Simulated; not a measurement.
# TaRu: what a guessed cell relaxes into, part 3 of 3

The task: take a trial cell of TaRu to zero force and stress.

DFT PBE, scalar-relativistic, plane waves, PAW.

### 5 Full relaxation

The end of the coarse run is made exact in the group found at a tolerance of 0.06 Å and reduced to its primitive cell.

input.yaml

```yaml
crystal:
  lattice:
    - [3.9280019475, 0.0, 0.0]
    - [-1.9640009738, 3.4017494727, 0.0]
    - [0.0, 0.0, 7.3127645311]
  atoms:
    - { symbol: Ta, position: [0.3333333333, 0.6666666667, 0.3295188315] }
    - { symbol: Ta, position: [0.3333333333, 0.6666666667, 0.6704811685] }
    - { symbol: Ru, position: [0.6666666667, 0.3333333333, 0.0] }
    - { symbol: Ru, position: [0.3333333333, 0.6666666667, 0.0] }
basis:
  ecutwfc: 420
kpoints:
  mp_grid: { grid: [12, 12, 6] }
hamiltonian:
  xc: pbe
scf:
  occupations: { method: gaussian, width: 0.1 }
output:
  forces: true
  stress: true
  eigenvalues: true
relax:
  adjacent_minimum: "off"
  f_tol: 0.01
  max_steps: 80
  cell: { stress_tol: 0.05 }
```

Run with:

```console
$ dft run input.yaml --threads 1 --pin off --max-ram 2560MiB --backend cpu --events-out ev --progress --plain --runs-dir out
```

Output:

```text
Warning: RAYON_NUM_THREADS=1 ignored (pool sized by the plan → 1); use --threads N
Engine: dft, x86_64-unknown-linux-gnu
Pseudopotentials: kind: paw
Pseudopotential: Ta, paw, valence charge 13, recommended cutoff 420 eV (normal), Ta.paw
Pseudopotential: Ru, paw, valence charge 16, recommended cutoff 420 eV (normal), Ru.paw
Functional definition: PBE
  parameter kappa = 0.804
  parameter beta = 0.06672455060314922
  exchange = pbe_x(kappa = kappa, mu = beta*pi^2/3)
  correlation = pbe_c(beta = beta)
Crystal: 4 atoms, lattice volume = 97.714 Å³
Basis set: ecut = 420 eV, 1921 PW (Γ), exchange–correlation on 54×54×100 points (8 copies of the dense FFT grid, shifted against one another)
Bands: 35, of which v1, the nominal top of the filled ones, is band 29 counted from 1 (28 counted from 0)
Symmetry: 12 space group operations
Space group: P-6m2 (ITA 187), of the structure as read, at distance tolerance 4.6e-5 Å
k-points: 76 of 864 (time reversal used)
Non-local potential: Ta, projectors of the file, l = 0: 3, l = 1: 2, l = 2: 2, l = 3: 1
Non-local potential: Ru, projectors of the file, l = 0: 3, l = 1: 2, l = 2: 2, l = 3: 1
PAW form: soft (Blöchl's): semilocal exchange-correlation on the pseudo side does not see the compensation charge
PAW one-centre angular grid: Ta, 590 points (default); XC on 64 Gauss nodes
PAW one-centre angular grid: Ru, 590 points (default); XC on 64 Gauss nodes
Initial density: superposition of atomic densities (neutral atoms: chi_scale 0, normalization atom), corrected by the library's trained network
Initial wavefunctions: pseudopotential atomic-orbital guess
Functional: x = pbe(κ = 0.804, μ = 0.2195149727645171), c = pbe(β = 0.06672455060314922)
SCF iter   1: F=—  HF=-31613.490363 eV  |F-HF|=—  |Δ(HF+E_count)|=         —  Δρ=2.24e-2  dr2=2.06e0  ethr=1.77e-3  ⟨swp⟩=4.2  Hψ=9261  notcnv=0
preconditioner: auto → Kerker (q_TF=auto, 2.501 Å⁻¹)  [metal: Δε(μ)=0.013 eV  Ē_g=3.984 eV  σ=0.100 eV  W_gap=0.07  n_scr=22 (ndim 8)  ℏωp=19.2 eV  f_vac=0.000  D(μ)=5.18/eV (n_scr^D=36)]
SCF iter   2: F=—  HF=-31613.411903 eV  |F-HF|=—  |Δ(HF+E_count)|=   7.85e-2  Δρ=9.83e-3  dr2=4.65e-1  ethr=1.77e-3  ⟨swp⟩=1.0  Hψ=3268  notcnv=0  defer=1
SCF iter   3: F=—  HF=-31613.385611 eV  |F-HF|=—  |Δ(HF+E_count)|=   2.63e-2  Δρ=1.83e-3  dr2=1.70e-2  ethr=8.01e-4  ⟨swp⟩=1.0  Hψ=2618  notcnv=0  defer=1
SCF iter   4: F=—  HF=-31613.384432 eV  |F-HF|=—  |Δ(HF+E_count)|=   1.18e-3  Δρ=6.38e-4  dr2=1.00e-3  ethr=2.93e-5  ⟨swp⟩=1.9  Hψ=2913  notcnv=0  defer=1
SCF iter   5: F=—  HF=-31613.384294 eV  |F-HF|=—  |Δ(HF+E_count)|=   1.38e-4  Δρ=1.95e-4  dr2=6.83e-5  ethr=1.73e-6  ⟨swp⟩=2.0  Hψ=3322  notcnv=0  defer=1
SCF iter   6: F=—  HF=-31613.384305 eV  |F-HF|=—  |Δ(HF+E_count)|=   1.08e-5  Δρ=5.75e-5  dr2=4.31e-6  ethr=1.18e-7  ⟨swp⟩=2.0  Hψ=3673  notcnv=0  defer=35
SCF iter   7: F=—  HF=-31613.384305 eV  |F-HF|=—  |Δ(HF+E_count)|=   1.20e-7  Δρ=1.64e-5  dr2=3.17e-7  ethr=7.44e-9  ⟨swp⟩=2.0  Hψ=4358  notcnv=0  defer=36
SCF iter   8: F=-31613.384305 eV  HF=-31613.384305 eV  |F-HF|=5.36e-9  |Δ(HF+E_count)|=   2.83e-8  Δρ=4.15e-6  dr2=2.47e-8  ethr=1.72e-10  ⟨swp⟩=7.5  Hψ=10521  notcnv=0
SCF 1 converged in 8 iterations: F = -31613.384305 eV  dr2 = 2.47e-8
relax step   1: F+E_penalty+E_count = -31613.38430517 eV  Δ(F+E_penalty+E_count) = +0.000e0 eV  max|allowed force component| = 4.503e-3 eV/Å  Δτ_max = 0.0000 Å  P = -0.035 GPa  Ω = 97.714 Å³  (8 SCF iters, dr2 threshold 1.00e-7 eV, accepted)
Crystal: 4 atoms, lattice volume = 97.682 Å³
Initial density: handed on by an earlier stage of this run
Initial wavefunctions: those handed on with the density
iter 1 solved again at ethr=3.04e-7 eV; its pass at ethr=3.10e-3 eV (dr2=1.76e-4 eV) is discarded
SCF iter   1: F=—  HF=-31613.384396 eV  |F-HF|=—  |Δ(HF+E_count)|=         —  Δρ=2.82e-4  dr2=2.00e-4  ethr=3.04e-7  ⟨swp⟩=2.0  Hψ=12032  notcnv=0
preconditioner: auto → Kerker (q_TF=auto, 2.501 Å⁻¹)  [metal: Δε(μ)=0.007 eV  Ē_g=3.884 eV  σ=0.100 eV  W_gap=0.04  n_scr=22 (ndim 8)  ℏωp=19.2 eV  f_vac=0.000  D(μ)=4.64/eV (n_scr^D=36)]
SCF iter   2: F=—  HF=-31613.384379 eV  |F-HF|=—  |Δ(HF+E_count)|=   1.72e-5  Δρ=1.43e-4  dr2=4.73e-5  ethr=3.04e-7  ⟨swp⟩=1.0  Hψ=2663  notcnv=0
SCF iter   3: F=—  HF=-31613.384380 eV  |F-HF|=—  |Δ(HF+E_count)|=   6.96e-7  Δρ=3.23e-5  dr2=1.86e-6  ethr=8.15e-8  ⟨swp⟩=1.7  Hψ=2744  notcnv=0
SCF iter   4: F=—  HF=-31613.384379 eV  |F-HF|=—  |Δ(HF+E_count)|=   7.05e-7  Δρ=1.00e-5  dr2=2.27e-7  ethr=3.21e-9  ⟨swp⟩=2.0  Hψ=4560  notcnv=0
iter 5 did not close the SCF: its close was put off for the readings that it lacked (scf_convergence_deferred on its scf_iter line)
SCF iter   5: F=-31613.384379 eV  HF=-31613.384379 eV  |F-HF|=6.48e-8  |Δ(HF+E_count)|=   4.31e-8  Δρ=4.24e-6  dr2=7.34e-8  ethr=3.91e-10  ⟨swp⟩=2.0  Hψ=3468  notcnv=0
SCF iter   6: F=-31613.384379 eV  HF=-31613.384379 eV  |F-HF|=9.31e-10  |Δ(HF+E_count)|=   4.02e-9  Δρ=8.07e-7  dr2=1.59e-9  ethr=1.26e-10  ⟨swp⟩=2.4  Hψ=7942  notcnv=0
SCF 2 converged in 6 iterations: F = -31613.384379 eV  dr2 = 1.59e-9
relax step   2: F+E_penalty+E_count = -31613.38437880 eV  Δ(F+E_penalty+E_count) = -7.362e-5 eV  max|allowed force component| = 4.158e-3 eV/Å  Δτ_max = 0.0005 Å  P = +0.048 GPa  Ω = 97.682 Å³  energy of the carried Pulay correction = +8.076e-6 eV  (6 SCF iters, dr2 threshold 1.46e-7 eV, accepted)
Crystal: 4 atoms, lattice volume = 97.742 Å³
iter 1 solved again at ethr=5.77e-7 eV; its pass at ethr=3.10e-3 eV (dr2=3.35e-4 eV) is discarded
SCF iter   1: F=—  HF=-31613.384373 eV  |F-HF|=—  |Δ(HF+E_count)|=         —  Δρ=2.68e-4  dr2=3.40e-4  ethr=5.77e-7  ⟨swp⟩=1.0  Hψ=9753  notcnv=0
preconditioner: auto → Kerker (q_TF=auto, 2.501 Å⁻¹)  [metal: Δε(μ)=0.008 eV  Ē_g=3.883 eV  σ=0.100 eV  W_gap=0.04  n_scr=22 (ndim 8)  ℏωp=19.2 eV  f_vac=0.000  D(μ)=4.65/eV (n_scr^D=36)]
SCF iter   2: F=—  HF=-31613.384359 eV  |F-HF|=—  |Δ(HF+E_count)|=   1.37e-5  Δρ=1.11e-4  dr2=7.12e-5  ethr=5.77e-7  ⟨swp⟩=1.0  Hψ=2660  notcnv=0
SCF iter   3: F=—  HF=-31613.384368 eV  |F-HF|=—  |Δ(HF+E_count)|=   8.58e-6  Δρ=1.95e-5  dr2=1.36e-6  ethr=1.23e-7  ⟨swp⟩=1.0  Hψ=2661  notcnv=0
SCF iter   4: F=—  HF=-31613.384368 eV  |F-HF|=—  |Δ(HF+E_count)|=   3.06e-7  Δρ=6.04e-6  dr2=7.23e-8  ethr=2.34e-9  ⟨swp⟩=2.1  Hψ=4844  notcnv=0
SCF iter   5: F=—  HF=-31613.384368 eV  |F-HF|=—  |Δ(HF+E_count)|=   5.21e-9  Δρ=3.34e-6  dr2=1.71e-8  ethr=1.25e-10  ⟨swp⟩=2.4  Hψ=3910  notcnv=0
SCF iter   6: F=-31613.384368 eV  HF=-31613.384368 eV  |F-HF|=6.44e-10  |Δ(HF+E_count)|=   2.68e-9  Δρ=6.84e-7  dr2=1.23e-9  ethr=2.94e-11  ⟨swp⟩=4.0  Hψ=8357  notcnv=0
SCF 3 converged in 6 iterations: F = -31613.384368 eV  dr2 = 1.23e-9
relax step   3: F+E_penalty+E_count = -31613.38436767 eV  Δ(F+E_penalty+E_count) = +1.112e-5 eV  max|allowed force component| = 3.183e-3 eV/Å  Δτ_max = 0.0002 Å  P = -0.029 GPa  Ω = 97.742 Å³  energy of the carried Pulay correction = -8.508e-6 eV  (6 SCF iters, dr2 threshold 1.71e-8 eV, accepted)
Initial wavefunctions: pseudopotential atomic-orbital guess (no wavefunctions were taken with the density)
iter 1 solved again at ethr=3.63e-7 eV; its pass at ethr=3.10e-3 eV (dr2=2.11e-4 eV) is discarded
SCF iter   1: F=—  HF=-31613.384363 eV  |F-HF|=—  |Δ(HF+E_count)|=         —  Δρ=2.55e-6  dr2=4.86e-9  ethr=3.63e-7  ⟨swp⟩=3.0  Hψ=16216  notcnv=0
eigensolver tolerance schedule: the retry pair's looser diagonalisation over-reported the residual by 43367.42 of it (diagonalisation noise at an unbounded share of the residual, at the tolerance the schedule requests for it); recorded, not acted on — ethr = c·dr2/N_el stays at c = 1.0e-1
preconditioner: auto → Kerker (q_TF=auto, 2.501 Å⁻¹)  [metal: Δε(μ)=0.008 eV  Ē_g=3.882 eV  σ=0.100 eV  W_gap=0.05  n_scr=22 (ndim 8)  ℏωp=19.2 eV  f_vac=0.000  D(μ)=4.65/eV (n_scr^D=36)]
SCF iter   2: F=—  HF=-31613.384375 eV  |F-HF|=—  |Δ(HF+E_count)|=   1.20e-5  Δρ=1.19e-6  dr2=2.67e-9  ethr=8.38e-12  ⟨swp⟩=3.4  Hψ=6647  notcnv=0
SCF iter   3: F=—  HF=-31613.384375 eV  |F-HF|=—  |Δ(HF+E_count)|=  3.64e-11  Δρ=6.62e-7  dr2=8.94e-10  ethr=4.60e-12  ⟨swp⟩=1.0  Hψ=2660  notcnv=0
SCF iter   4: F=—  HF=-31613.384375 eV  |F-HF|=—  |Δ(HF+E_count)|=  2.55e-11  Δρ=1.92e-7  dr2=6.97e-11  ethr=1.54e-12  ⟨swp⟩=1.8  Hψ=2807  notcnv=0
iter 5 did not close the SCF: its close was put off for the readings that it lacked (scf_convergence_deferred on its scf_iter line)
SCF iter   5: F=-31613.384375 eV  HF=-31613.384375 eV  |F-HF|=1.82e-11  |Δ(HF+E_count)|=  3.64e-12  Δρ=1.19e-7  dr2=2.09e-11  ethr=1.00e-12  ⟨swp⟩=1.0  Hψ=2660  notcnv=0
iter 6 did not close the SCF: its close was put off for the readings that it lacked (scf_convergence_deferred on its scf_iter line)
SCF iter   6: F=-31613.384375 eV  HF=-31613.384375 eV  |F-HF|=7.28e-12  |Δ(HF+E_count)|=  7.28e-12  Δρ=5.17e-8  dr2=4.14e-12  ethr=1.00e-12  ⟨swp⟩=1.0  Hψ=2660  notcnv=0
iter 7 did not close the SCF: its close was put off for the readings that it lacked (scf_convergence_deferred on its scf_iter line)
SCF iter   7: F=-31613.384375 eV  HF=-31613.384375 eV  |F-HF|=7.28e-12  |Δ(HF+E_count)|=    0.00e0  Δρ=1.66e-8  dr2=4.45e-13  ethr=1.00e-12  ⟨swp⟩=1.0  Hψ=2660  notcnv=0
iter 8 did not close the SCF: its close was put off for the readings that it lacked (scf_convergence_deferred on its scf_iter line)
SCF iter   8: F=-31613.384375 eV  HF=-31613.384375 eV  |F-HF|=3.64e-12  |Δ(HF+E_count)|=  3.64e-12  Δρ=2.61e-9  dr2=1.20e-14  ethr=1.00e-12  ⟨swp⟩=1.0  Hψ=2660  notcnv=0
SCF iter   9: F=-31613.384375 eV  HF=-31613.384375 eV  |F-HF|=1.09e-11  |Δ(HF+E_count)|=    0.00e0  Δρ=2.36e-9  dr2=9.59e-15  ethr=1.00e-12  ⟨swp⟩=2.0  Hψ=5903  notcnv=0
SCF 4 converged in 9 iterations: F = -31613.384375 eV  dr2 = 9.59e-15
relax step   4: F+E_penalty+E_count = -31613.38437540 eV  Δ(F+E_penalty+E_count) = -7.727e-6 eV  max|allowed force component| = 3.164e-3 eV/Å  Δτ_max = 0.0000 Å  P = -0.029 GPa  Ω = 97.742 Å³  stress off target by 3.02e-2 GPa  SCF on the basis re-selected at this cell (its energy is not comparable with the rows above)  (9 SCF iters)
basis re-selected at this cell: Δ(F+E_penalty+E_count) = -7.727e-6 eV, ΔP = +0.000 GPa vs the last step (what re-selecting the basis moved, of the pressure what is left beyond the Pulay correction that the steps carried, after the strain that the cell walked since its last selection, with what the two solves' SCF thresholds leave and, on support functions, any second-order correction that the steps lacked; it is no measure of the basis error at this ecutwfc). This SCF's stress stands 3.02e-2 GPa from its target on what of the cell is left free (relax.cell.stress_tol is 5.00e-2 GPa) and its largest allowed force component is 3.16e-3 eV/Å (relax.f_tol is 1.00e-2 eV/Å): within both
SCF converged after 9 iterations
Free energy (F): -31613.384375 eV
Harris-Foulkes:  -31613.384375 eV  (|F-HF|=1.09e-11)
Internal energy: -31613.361147 eV  (E = F + TS)
E sigma→0 (E₀):  -31613.372761 eV
Entropy (-TS):   -0.023228 eV (-5.807 meV/atom)
Fermi energy:    12.595429 eV
--- Per-component energies (eV) ---
  E_band       = -853.903488
  E_kinetic    = 1756.290482
  E_local      = -7311.928772  (includes V_loc(G=0)·N_el)
  E_nonlocal   = 720.915712
  E_hartree    = 2764.149144
  E_xc         = -809.994421
  E_vxc        = -875.710653  (∫ρ·V_xc dr)
  E_paw        = -23716.352947  (= ΣΔE_a)
  E_vpaw       = -671.768510  (= ΣTr[D̂ρ^β])
  E_aug_tail   = -0.000043  (compensation charges beyond the density's cutoff)
  E_ewald      = -5016.440303
  E_smearing   = -0.023228  (= −TS)
  E_closure    = -0.000000  (closes the sum)
  Σ components = -31613.384375   (vs F -31613.384375, Δ=0.00e0)
--- Forces (eV/Å), atoms counted from 1 ---
  atom   1  Ta     0.00000000     0.00000000    -0.00316423
  atom   2  Ta     0.00000000     0.00000000     0.00316423
  atom   3  Ru     0.00000000    -0.00000000     0.00000000
  atom   4  Ru     0.00000000     0.00000000    -0.00000000
  max |Σ_I F_I| component: 5.20e-18 eV/Å
--- Stress (GPa, compression-positive) ---
       -0.030210       0.000000       0.000000
        0.000000      -0.030210      -0.000000
        0.000000      -0.000000      -0.025929
  P = ⅓ Tr σ = -0.0288 GPa (-0.288 kbar)
--- Band table (eV; the first three rows and the last of 76) ---
  k-point 0: bands = ["-61.0072", "-60.2561", "-56.0459", "-55.9279", "-31.5537", "-31.5537", "-31.1638", "-30.1667", "-29.9381", "-29.9381", "-22.9661", "-22.5885", "-22.5885", "-22.4435", "-22.4435", "-21.6609", "6.2224", "7.2538", "8.3132", "8.3132", "9.3377", "9.5351", "9.8581", "9.8581", "10.0396", "10.0396", "11.5671", "11.7915", "11.7915", "12.2052", "12.2052", "12.6428", "12.6428", "13.8513", "13.8513"]
  k-point 1: bands = ["-61.0072", "-60.2561", "-56.0466", "-55.9271", "-31.5537", "-31.5537", "-31.1648", "-30.1667", "-29.9381", "-29.9381", "-22.9429", "-22.5891", "-22.5891", "-22.4430", "-22.4430", "-21.6858", "6.3532", "7.2952", "8.2772", "8.2772", "8.9517", "9.7434", "9.8617", "9.8617", "10.0579", "10.0579", "11.6701", "11.6701", "11.8982", "12.4072", "12.4072", "12.7794", "12.7794", "13.2475", "13.7926"]
  k-point 2: bands = ["-61.0072", "-60.2561", "-56.0481", "-55.9257", "-31.5537", "-31.5537", "-31.1667", "-30.1668", "-29.9381", "-29.9381", "-22.8935", "-22.5902", "-22.5902", "-22.4418", "-22.4418", "-21.7384", "6.6629", "7.4226", "8.2097", "8.2097", "8.3632", "9.8691", "9.8691", "10.0904", "10.0904", "10.1067", "11.5260", "11.5260", "11.8217", "12.7219", "12.7219", "12.9116", "13.1659", "13.1659", "13.6461"]
  k-point 75: bands = ["-60.8773", "-60.3967", "-56.0478", "-55.9241", "-31.7489", "-31.1159", "-30.9265", "-30.5676", "-30.2229", "-29.7097", "-22.8621", "-22.6162", "-22.6159", "-22.4639", "-22.4636", "-21.7628", "6.5021", "7.1591", "8.5355", "8.5384", "8.8486", "9.4243", "9.5681", "10.1867", "11.1189", "11.1844", "11.4227", "11.9052", "12.7496", "13.0867", "13.0882", "13.5006", "13.6388", "13.9036", "14.0564"]
--- Relaxed structure (3 steps of the walk, 3 accepted, 1 SCFs on fresh bases) ---
  F+E_penalty+E_count = -31613.38437540 eV   max|allowed force component| = 3.164e-3 eV/Å   (the final SCF, on the basis selected at the relaxed cell)
  cell:  # Å, volume = 97.7422 Å³
    - [3.929988542278107, 2.888213252568353e-11, 3.5586538421288276e-34]
    - [-1.9649942711640662, 3.403469914180174, -4.624143503160512e-34]
    - [6.625148852517659e-34, -6.115522017708609e-34, 7.307501206911101]
  atoms:
    - { symbol: Ta, position: [0.33333333333333337, 0.6666666666666667, 0.32955992979276505] }
    - { symbol: Ta, position: [0.33333333333333337, 0.6666666666666667, 0.670440070207235] }
    - { symbol: Ru, position: [0.6666666666666666, 0.33333333333333326, -9.26635002291685e-22] }
    - { symbol: Ru, position: [0.33333333333333337, 0.6666666666666667, -9.26635002291685e-22] }
```

Run time: 85 s. Hardware: 1 thread of Intel Xeon at 2.70GHz, shared host; peak memory 0.51 GiB.

Step by step:

| step | energy from step 1 (eV/cell) | largest force component (eV/Å) | pressure (GPa) | volume (Å³) |
| --- | --- | --- | --- | --- |
| 1 | 0.0000 | 0.0045 | -0.03 | 97.71 |
| 2 | -0.0001 | 0.0042 | 0.05 | 97.68 |
| 3 | -0.0001 | 0.0032 | -0.03 | 97.74 |
| 4 | -0.0001 | 0.0032 | -0.03 | 97.74 |

Step 1 is the start. Step 4 repeats the geometry before it on a plane-wave basis chosen anew for that cell, so its energy need not be comparable with the rows above.

|  | before | after | change |
| --- | --- | --- | --- |
| a (Å) | 3.928 | 3.930 | +0.1 % |
| b (Å) | 3.928 | 3.930 | +0.1 % |
| c (Å) | 7.313 | 7.308 | -0.1 % |
| volume (Å³/atom) | 24.43 | 24.44 | 0.0 % |
| shortest distance (Å) | 2.268 | 2.269 | +0.1 % |
| space group (0.01 Å) | P-6m2 | P-6m2 | same |

Forces and stress were held to the start's 12 operations: a distortion of lower symmetry was not tested.

### 6 A further run, with the input changed

input.yaml

```yaml
crystal:
  lattice:
    - [3.9299885423, 0.0, 0.0]
    - [-1.9649942712, 3.4034699142, 0.0]
    - [0.0, 0.0, 7.3075012069]
  atoms:
    - { symbol: Ta, position: [0.3333333333, 0.6666666667, 0.3295599298] }
    - { symbol: Ta, position: [0.3333333333, 0.6666666667, 0.6704400702] }
    - { symbol: Ru, position: [0.6666666667, 0.3333333333, 0.0] }
    - { symbol: Ru, position: [0.3333333333, 0.6666666667, 0.0] }
basis:
  ecutwfc: 420
kpoints:
  mp_grid: { grid: [12, 12, 6] }
hamiltonian:
  xc: pbe
scf:
  occupations: { method: gaussian, width: 0.1 }
  NELM: 60
  max_iter: 60
output:
  forces: true
  eigenvalues: true
  stress: true
```

Run with:

```console
$ dft run input.yaml --threads 1 --pin off --max-ram 2560MiB --backend cpu --events-out ev --progress --plain --runs-dir out
```

Output:

```text
Error: YAML parse error: error: line 19 column 3: unknown field `NELM`, expected one of max_iter, algorithm, n_extra_bands, self_checks, convergence, lower_state_search, omitted_lower_state_checks, lower_solution_reach, mixing, occupations, eigensolver, initial_density, exx
  --> <input>:19:3
   |
17 | scf:
18 |   occupations: { method: gaussian, width: 0.1 }
19 |   NELM: 60
   |   ^ unknown field `NELM`, expected one of max_iter, algorithm, n_extra_bands, self_checks, convergence, lower_state_search, omitted_lower_state_checks, lower_solution_reach, mixing, occupations, eigensolver, initial_density, exx
20 |   max_iter: 60
21 | output:
   |
```

Run time: 0.03 s. Hardware: 1 thread of Intel Xeon at 2.70GHz, shared host; peak memory 0.027 GiB.

### 7 What went wrong

Nothing was computed: the input was turned down at the start. The line that matters: «line 19 column 3: unknown field `NELM`, expected one of max_iter, algorithm, n_extra_bands, self_checks, convergence, ...»

Look at the input: scf.NELM is 60; scf.max_iter is 60. The key belongs to a different code's input format, or to another block.


### 8 What came out

The summary covers parts 1 to 3. Changes of volume or cell count from the first structure of part 1.

```
                              quantity                                                                       value
symmetry at the end (tolerance 0.05 Å)                                                 space group P-6m2 (No. 187)
                     conventional cell  a = 3.930 Å, b = 3.930 Å, c = 7.308 Å, α = 90.00°, β = 90.00°, γ = 120.00°
                                volume                                                               24.44 Å³/atom
              energy over the elements                                                               +2.13 eV/atom
                       gap on the mesh                                                                none (metal)
```

**Reading.** The space group P-6m2 (No. 187) is kept, and the volume per atom grows by 63.7 % from the first guess. With a positive formation energy it can't be a ground state. No finished test with a distortion of lower symmetry is shown, so the end may be a saddle point. Spin-orbit coupling is left out for Ta. Where forces pass 15 eV/Å atoms stand far too close, the PAW spheres overlap strongly and those numbers are rough. Other magnetic orders were not searched.
